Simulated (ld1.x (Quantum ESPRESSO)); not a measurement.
# Nickel: generating and testing an RRKJ potential

Aim: build the potential from the settings below, then test how well it stands in for the atom: other configurations, scattering, ghost states and the plane-wave cutoff that it needs.

The numbers are computed with ld1.x (Quantum ESPRESSO) 7.5 (PBE, scalar-relativistic, spin-unpolarised reference atom).

**1. The atom and the settings**

The settings as typed:

- element: nickel (Ni, Z = 28)
- type: norm-conserving RRKJ (Kleinman–Bylander form)
- frozen core: [Ar]
- valence charge: 10
- reference configuration: 3d8 4s0 4p0 (charge +2)
- partial waves: 4p (bound, empty): rc 1.75 bohr; 3d (bound): rc 1.70 bohr; 4s (bound, empty): rc 1.50 bohr
- local potential: the s channel
- core correction: Bessel-smoothed model core inside 1.10 bohr

**2. Generation**

File Ni.in:

```
 &input
   title='Ni', zed=28., rel=1, dft='PBE', iswitch=3,
   config='[Ar] 3d8 4s0 4p0',
   nld=3, rlderiv=1.90, eminld=-4.0, emaxld=5.0, deld=0.02
 /
 &inputp
   pseudotype=2, tm=.false., lloc=0,
   nlcc=.true., new_core_ps=.true., rcore=1.10,
   file_pseudopw='Ni.UPF', file_wfcaegen='ae.wfc', file_wfcncgen='nc.wfc', file_beta='beta', file_chi='chi'
 /
3
4P  2  1   0.00   0.00  1.75  1.75  0.0
3D  3  2   8.00   0.00  1.70  1.70  0.0
4S  1  0   0.00   0.00  1.50  1.50  0.0
 &test
   configts(1)='3d8 4s0 4p0'
 /
```

Launch:

```
$ ld1.x < Ni.in > Ni.out
```

The output, Ni.out (without the banner and most projector matrices):

```text
     Program LD1 v.7.5
     --------------------------- All-electron run ----------------------------

     Ni
     scalar relativistic calculation

     atomic number is 28.00
     dft =PBE   lsd =0 sic =0 latt =0  beta=0.20 tr2=1.0E-14
     Exchange-correlation= PBE
                           (   1   4   3   4   0   0   0)
     mesh =1195 r(mesh) =  98.77016 a.u. xmin = -7.00 dx = 0.01250
     1 Ry =  13.60569312 eV, c = 137.03599908

     n l     nl                  e(Ry)          e(Ha)          e(eV)
     1 0     1S 1( 2.00)      -605.0465      -302.5232     -8232.0769
     2 0     2S 1( 2.00)       -73.5871       -36.7936     -1001.2036
     2 1     2P 1( 6.00)       -63.5099       -31.7549      -864.0959
     3 0     3S 1( 2.00)        -9.6097        -4.8048      -130.7463
     3 1     3P 1( 6.00)        -6.6955        -3.3477       -91.0968
     3 2     3D 1( 8.00)        -2.0848        -1.0424       -28.3656
     4 0     4S 1( 0.00)        -1.5912        -0.7956       -21.6493
     4 1     4P 1( 0.00)        -1.1041        -0.5520       -15.0218

     final scf error:  1.4E-15 reached in  34 iterations

     Etot =   -3039.116953 Ry,   -1519.558476 Ha,  -41349.292622 eV

     Ekin =    3081.383681 Ry,    1540.691841 Ha,   41924.360760 eV
     Encl =   -7257.101036 Ry,   -3628.550518 Ha,  -98737.889659 eV
     Eh   =    1262.241214 Ry,     631.120607 Ha,   17173.666607 eV
     Exc  =    -125.640812 Ry,     -62.820406 Ha,   -1709.430330 eV

     normalization and overlap integrals

     s(1S/1S) =  1.000000  <r> =   0.0541  <r2> =    0.0039  r(max) =   0.0353
     s(2S/2S) =  1.000000  <r> =   0.2449  <r2> =    0.0708  r(max) =   0.2055
     s(2P/2P) =  1.000000  <r> =   0.2153  <r2> =    0.0569  r(max) =   0.1641
     s(3S/3S) =  1.000000  <r> =   0.7407  <r2> =    0.6338  r(max) =   0.6410
     s(3P/3P) =  1.000000  <r> =   0.7790  <r2> =    0.7163  r(max) =   0.6491
     s(3D/3D) =  1.000000  <r> =   0.9690  <r2> =    1.2282  r(max) =   0.6331
     s(4S/4S) =  1.000000  <r> =   2.3490  <r2> =    6.2677  r(max) =   2.0244
     s(4P/4P) =  1.000000  <r> =   2.8282  <r2> =    9.1203  r(max) =   2.4419

     ------------------------ End of All-electron run ------------------------

     --------------------- Generating NC pseudopotential ---------------------

      Generating local pot.: lloc=0, matching radius rcloc =   1.5000

      Computing core charge for nlcc:

       r > 1.11 : true rho core
      Core charge pseudized with two Bessel functions
      Integrated core pseudo-charge :   9.26

      Wfc   4P  rcut= 1.764  Estimated cut-off energy=       54.08 Ry
      This function has    0 nodes for 0 < r <    1.764

      Wfc   3D  rcut= 1.721  Estimated cut-off energy=       79.89 Ry
      This function has    0 nodes for 0 < r <    1.721

     ------------------- End of pseudopotential generation -------------------

     [... the all-electron block is printed once more ...]


     Computing logarithmic derivative in   1.88998
     Computing logarithmic derivative in   1.88998
     Computing the partial wave expansion
       no projector for channel:   0
     R is outside the sphere for l=    1 j= 0.00
     R is outside the sphere for l=    2 j= 0.00

     ---------------------- Testing the pseudopotential ----------------------

     Ni
     scalar relativistic calculation

     atomic number is 28.00   valence charge is 10.00
     dft =PBE   lsd =0 sic =0 latt =0  beta=0.20 tr2=1.0E-14
     mesh =1195 r(mesh) =  98.77016 xmin = -7.00 dx = 0.01250

     n l     nl             e AE (Ry)        e PS (Ry)    De AE-PS (Ry)
     3 2     3D   1( 8.00)       -2.08483       -2.08483        0.00000
     1 0     4S   1( 0.00)       -1.59120       -1.59119       -0.00000
     2 1     4P   1( 0.00)       -1.10409       -1.10408       -0.00000

     eps = 2.3E-15  iter =  3

     Etot =   -3039.116953 Ry,   -1519.558476 Ha,  -41349.292622 eV
     Etotps =   -87.752313 Ry,     -43.876156 Ha,   -1193.931039 eV

     Ekin =      85.713795 Ry,      42.856897 Ha,    1166.195586 eV
     Encl =     -89.096672 Ry,     -44.548336 Ha,   -1212.221980 eV
     Ehrt =      54.211728 Ry,      27.105864 Ha,     737.588131 eV
     Ecxc =     -34.495453 Ry,     -17.247727 Ha,    -469.334551 eV
     (Ecc =     -18.546046 Ry,      -9.273023 Ha,    -252.331812 eV)
     Epseu=    -104.085710 Ry,     -52.042855 Ha,   -1416.158226 eV

     ---------------------- End of pseudopotential test ----------------------
```

It took 1.1 s on 1 thread, shared host. This counts the later configuration tests of the new file too.

All-electron and pseudo partial waves u(r) = r·R(r), from the program's wave files:

```tsv
r (bohr)	4p AE	4p PS
0.088	0.1451	0.0045
0.175	0.1385	0.0173
0.262	0.0049	0.0368
0.350	-0.1390	0.0611
0.438	-0.2373	0.0872
0.525	-0.2797	0.1126
0.612	-0.2752	0.1359
0.700	-0.2362	0.1566
0.788	-0.1747	0.1749
0.875	-0.1015	0.1920
0.962	-0.0225	0.2098
1.050	0.0585	0.2307
1.138	0.1374	0.2564
1.225	0.2115	0.2874
1.312	0.2804	0.3240
1.400	0.3441	0.3657
1.487	0.4008	0.4096
1.575	0.4518	0.4542
1.662	0.4958	0.4961
1.750	0.5341	0.5341
1.838	0.5666	0.5666
1.925	0.5931	0.5931
2.012	0.6144	0.6144
2.100	0.6311	0.6311
2.188	0.6432	0.6432
2.275	0.6511	0.6511
```

**3. Transferability test**

File Ni.test.in:

```
 &input
   title='Ni', zed=28., rel=1, dft='PBE', iswitch=2,
   config='[Ar] 3d8 4s0 4p0'
 /
 &test
   file_pseudo='Ni.UPF', nconf=8,
   configts(1)='3d8 4s0 4p0',
   configts(2)='3d8 4s2 4p0',
   configts(3)='3d8 4s1 4p0',
   configts(4)='3d7 4s0 4p0',
   configts(5)='3d7 4s2 4p0',
   configts(6)='3d8 4s1.5 4p0',
   configts(7)='3d7 4s2 4p1',
   configts(8)='3d8 4s0 4p1'
 /
```

Launch:

```
$ ld1.x < Ni.test.in > Ni.test.out
```

Ni.test.out, the pseudopotential blocks, each with the warnings that came before it:

```text
     Warning: n=3, l=2 expected 0 nodes, found 1
     ---------------------- Testing the pseudopotential ----------------------

     Ni
     scalar relativistic calculation

     atomic number is 28.00   valence charge is 10.00
     dft =PBE   lsd =0 sic =0 latt =0  beta=0.20 tr2=1.0E-14
     mesh =1195 r(mesh) =  98.77016 xmin = -7.00 dx = 0.01250

     n l     nl             e AE (Ry)        e PS (Ry)    De AE-PS (Ry)
     3 2     3D   1( 8.00)       -2.08483       -2.08483        0.00000
     1 0     4S   1( 0.00)       -1.59120       -1.59119       -0.00000
     2 1     4P   1( 0.00)       -1.10409       -1.10408       -0.00000

     eps = 8.9E-15  iter = 16

     Etot =   -3039.116953 Ry,   -1519.558476 Ha,  -41349.292622 eV
     Etotps =   -87.752314 Ry,     -43.876157 Ha,   -1193.931057 eV

     Ekin =      85.713792 Ry,      42.856896 Ha,    1166.195556 eV
     Encl =     -89.096672 Ry,     -44.548336 Ha,   -1212.221977 eV
     Ehrt =      54.211727 Ry,      27.105864 Ha,     737.588126 eV
     Ecxc =     -34.495453 Ry,     -17.247727 Ha,    -469.334549 eV
     (Ecc =     -18.546046 Ry,      -9.273023 Ha,    -252.331812 eV)
     Epseu=    -104.085709 Ry,     -52.042854 Ha,   -1416.158213 eV

     ---------------------- End of pseudopotential test ----------------------

     ---------------------- Testing the pseudopotential ----------------------

     Ni
     [...]
     n l     nl             e AE (Ry)        e PS (Ry)    De AE-PS (Ry)
     3 2     3D   1( 8.00)       -0.65222       -0.64892       -0.00330
     1 0     4S   1( 2.00)       -0.41473       -0.41542        0.00070
     2 1     4P   1( 0.00)       -0.09004       -0.09009        0.00005

     eps = 2.6E-15  iter = 26

     Etot =   -3041.077413 Ry,   -1520.538706 Ha,  -41375.966038 eV
     Etotps =   -89.713031 Ry,     -44.856516 Ha,   -1220.607974 eV
     dEtot_ae =      -1.960460 Ry
     dEtot_ps =      -1.960717 Ry,   Delta E=       0.000257 Ry

     [...]
     ---------------------- End of pseudopotential test ----------------------

     ---------------------- Testing the pseudopotential ----------------------

     Ni
     [...]
     n l     nl             e AE (Ry)        e PS (Ry)    De AE-PS (Ry)
     3 2     3D   1( 8.00)       -1.31740       -1.31357       -0.00383
     1 0     4S   1( 1.00)       -0.96899       -0.96890       -0.00009
     2 1     4P   1( 0.00)       -0.55731       -0.55716       -0.00014

     eps = 9.9E-15  iter = 14

     Etot =   -3040.392221 Ry,   -1520.196111 Ha,  -41366.643535 eV
     Etotps =   -89.027438 Ry,     -44.513719 Ha,   -1211.279998 eV
     dEtot_ae =      -1.275269 Ry
     dEtot_ps =      -1.275124 Ry,   Delta E=      -0.000145 Ry

     [...]
     ---------------------- End of pseudopotential test ----------------------

     ---------------------- Testing the pseudopotential ----------------------

     Ni
     [...]
     n l     nl             e AE (Ry)        e PS (Ry)    De AE-PS (Ry)
     3 2     3D   1( 7.00)       -3.45909       -3.48674        0.02765  !
     1 0     4S   1( 0.00)       -2.46040       -2.48078        0.02038  !
     2 1     4P   1( 0.00)       -1.87049       -1.87314        0.00265

     eps = 6.6E-15  iter = 12

     Etot =   -3036.363194 Ry,   -1518.181597 Ha,  -41311.825830 eV
     Etotps =   -84.983260 Ry,     -42.491630 Ha,   -1156.256163 eV
     dEtot_ae =       2.753758 Ry
     dEtot_ps =       2.769054 Ry,   Delta E=      -0.015295 Ry

     [...]
     ---------------------- End of pseudopotential test ----------------------

     ---------------------- Testing the pseudopotential ----------------------

     Ni
     [...]
     n l     nl             e AE (Ry)        e PS (Ry)    De AE-PS (Ry)
     3 2     3D   1( 7.00)       -1.76401       -1.76328       -0.00073
     1 0     4S   1( 2.00)       -1.10187       -1.10299        0.00112
     2 1     4P   1( 0.00)       -0.64399       -0.64071       -0.00328

     eps = 9.1E-16  iter = 18

     Etot =   -3039.892641 Ry,   -1519.946321 Ha,  -41359.846405 eV
     Etotps =   -88.527699 Ry,     -44.263849 Ha,   -1204.480705 eV
     dEtot_ae =      -0.775689 Ry
     dEtot_ps =      -0.775385 Ry,   Delta E=      -0.000304 Ry

     [...]
     ---------------------- End of pseudopotential test ----------------------

     ---------------------- Testing the pseudopotential ----------------------

     Ni
     [...]
     n l     nl             e AE (Ry)        e PS (Ry)    De AE-PS (Ry)
     3 2     3D   1( 8.00)       -0.97032       -0.96655       -0.00376
     1 0     4S   1( 1.50)       -0.68198       -0.68234        0.00036
     2 1     4P   1( 0.00)       -0.31049       -0.31049        0.00000

     eps = 7.2E-15  iter = 14

     Etot =   -3040.804182 Ry,   -1520.402091 Ha,  -41372.248545 eV
     Etotps =   -89.439502 Ry,     -44.719751 Ha,   -1216.886421 eV
     dEtot_ae =      -1.687229 Ry
     dEtot_ps =      -1.687188 Ry,   Delta E=      -0.000041 Ry

     [...]
     ---------------------- End of pseudopotential test ----------------------

     ---------------------- Testing the pseudopotential ----------------------

     Ni
     [...]
     n l     nl             e AE (Ry)        e PS (Ry)    De AE-PS (Ry)
     3 2     3D   1( 7.00)       -1.19138       -1.19612        0.00474
     1 0     4S   1( 2.00)       -0.59353       -0.59550        0.00197
     2 1     4P   1( 1.00)       -0.19240       -0.19083       -0.00157

     eps = 6.4E-15  iter = 16

     Etot =   -3040.302371 Ry,   -1520.151185 Ha,  -41365.421059 eV
     Etotps =   -88.935056 Ry,     -44.467528 Ha,   -1210.023074 eV
     dEtot_ae =      -1.185418 Ry
     dEtot_ps =      -1.182741 Ry,   Delta E=      -0.002677 Ry

     [...]
     ---------------------- End of pseudopotential test ----------------------

     ---------------------- Testing the pseudopotential ----------------------

     Ni
     [...]
     n l     nl             e AE (Ry)        e PS (Ry)    De AE-PS (Ry)
     3 2     3D   1( 8.00)       -1.43468       -1.43362       -0.00106
     1 0     4S   1( 0.00)       -1.04178       -1.04139       -0.00039
     2 1     4P   1( 1.00)       -0.61777       -0.61740       -0.00036

     eps = 8.5E-15  iter = 13

     Etot =   -3039.974426 Ry,   -1519.987213 Ha,  -41360.959135 eV
     Etotps =   -88.609620 Ry,     -44.304810 Ha,   -1205.595293 eV
     dEtot_ae =      -0.857473 Ry
     dEtot_ps =      -0.857306 Ry,   Delta E=      -0.000167 Ry

     [...]
     ---------------------- End of pseudopotential test ----------------------
```

The tests as a table, with energies relative to 3d8 4s0 4p0.

```tsv
valence configuration	charge	ΔE all-electron (eV)	error AE − PS (meV)
3d8 4s2 4p0	0	-26.673	+3.5
3d8 4s1 4p0	+1	-17.351	-2.0
3d7 4s0 4p0	+3	37.467	-208
3d7 4s2 4p0	+1	-10.554	-4.1
3d8 4s1.5 4p0	+0.5	-22.956	-0.6
3d7 4s2 4p1	0	-16.128	-36
3d8 4s0 4p1	+1	-11.667	-2.3
```

**4. Logarithmic derivatives**

Taken from the files of the generation run. The phase is arctan(r·u′/u) with u = r·R, unwrapped, with energies in Ry. A pole is an energy at which the radial function vanishes at the test radius. The pseudo phase is shifted by a multiple of π to meet the all-electron one at the reference energy. Levels narrower than the energy grid can be missing from the poles. The last column is the largest difference on the grid between −1 and +1 Ry.

| channel | radius (bohr) | reference (Ry) | poles AE | poles PS | window around the reference with phases within 0.05 rad (Ry) | largest difference near zero (rad) |
| --- | --- | --- | --- | --- | --- | --- |
| s | 1.89 | -1.59 | 3.64 | 1.56 | below -0.3 | 0.091 |
| p | 1.89 | -1.10 | none | none | below 4.0 | 0.045 |
| d | 1.89 | -2.08 | -1.70 | -1.67 | -2.4 to -0.8 | 0.202 |

Phases (rad) along the scan:

```tsv
E (Ry)	d AE	d PS	s AE	s PS
-4.00	1.237	1.252	1.165	1.153
-3.52	1.185	1.204	1.107	1.095
-3.04	1.085	1.111	1.024	1.013
-2.56	0.742	0.787	0.896	0.888
-2.08	-1.099	-1.099	0.685	0.681
-1.60	-1.622	-1.603	0.321	0.321
-1.12	-1.760	-1.725	-0.219	-0.229
-0.64	-1.845	-1.790	-0.715	-0.750
-0.16	-1.924	-1.841	-1.022	-1.078
0.32	-2.016	-1.890	-1.202	-1.273
0.80	-2.144	-1.942	-1.313	-1.405
1.28	-2.348	-2.004	-1.389	-1.510
1.76	-2.704	-2.083	-1.444	-1.616
2.24	-3.264	-2.189	-1.486	-1.768
2.72	-3.805	-2.341	-1.519	-2.142
3.20	-4.136	-2.565	-1.548	-3.515
3.68	-4.323	-2.890	-1.573	-4.244
4.16	-4.438	-3.295	-1.595	-4.438
4.64	-4.514	-3.674	-1.616	-4.527
```

**5. Plane-wave convergence, by spherical Bessel functions**

This step uses the generator's waves and projectors in a separate script. Basis: spherical Bessel functions vanishing at 20 bohr, q² up to the cutoff; potential fixed at the reference.

All-electron valence levels (Ry): 4p -1.1041, 3d -2.0848, 4s -1.5912. The lowest levels of each channel (Ry) by cutoff; the last column sums, over occupied levels, occupation times the distance from the level at 400 Ry. A positive value at high cutoff is not a bound level.

```tsv
cutoff (Ry)	p #1	p #2	d #1	s #1	f #1	Σ f·Δε (mRy)
8	-1.1000	-0.4311	-0.6244	-1.5347	-0.2693	11683.8
12	-1.6839	-0.8835	-0.6332	-1.5369	-0.2694	11613.0
18	-9.1944	-1.0774	-0.6573	-1.5556	-0.2694	11420.4
25	-12.9706	-1.0954	-0.7629	-1.5767	-0.2694	10575.4
35	-13.2581	-1.1033	-1.5724	-1.5878	-0.2694	4099.8
50	-13.8944	-1.1040	-2.0668	-1.5891	-0.2694	144.0
60	-13.9357	-1.1041	-2.0834	-1.5903	-0.2694	11.3
70	-14.0380	-1.1041	-2.0839	-1.5906	-0.2694	7.8
80	-14.2432	-1.1041	-2.0843	-1.5906	-0.2694	4.3
100	-14.3289	-1.1041	-2.0847	-1.5909	-0.2694	0.8
120	-14.3982	-1.1041	-2.0848	-1.5910	-0.2694	0.3
400	-14.4771	-1.1041	-2.0848	-1.5912	-0.2694	0.0
```

The sum stays within 10 mRy from 70 Ry and within 1 mRy from 100 Ry. The sum leaves out empty levels, which can need more. Ghost test: ghost state, bound below the all-electron valence or empty levels of the same l: p at -197.0 eV.

**6. Results**

```
                                                quantity                      value
               cutoffs for 10 and 1 mRy, occupied levels           70 Ry and 100 Ry
                                            bound ghosts            p at -196.97 eV
                            largest test error (AE − PS)  -208 meV, for 3d7 4s0 4p0
largest phase difference near zero energy, channels read                  0.202 rad
```

**Reading.** A bound ghost (p) makes it unfit for use: electrons can fall into a state that the atom doesn't have. The worst unpolarised test, 3d7 4s0 4p0, is off by 208 meV on 37.5 eV; by total energies transferability rates as poor. It counts as of middling hardness, with 70 Ry needed at the looser tolerance. Near zero energy the largest phase difference among the channels read is 0.20 rad, in the d channel. In the s channel the atom's pole at 3.64 Ry sits lower, at 1.56 Ry, in the pseudo curve. These are tests on the free atom; a crystal test is still owed.
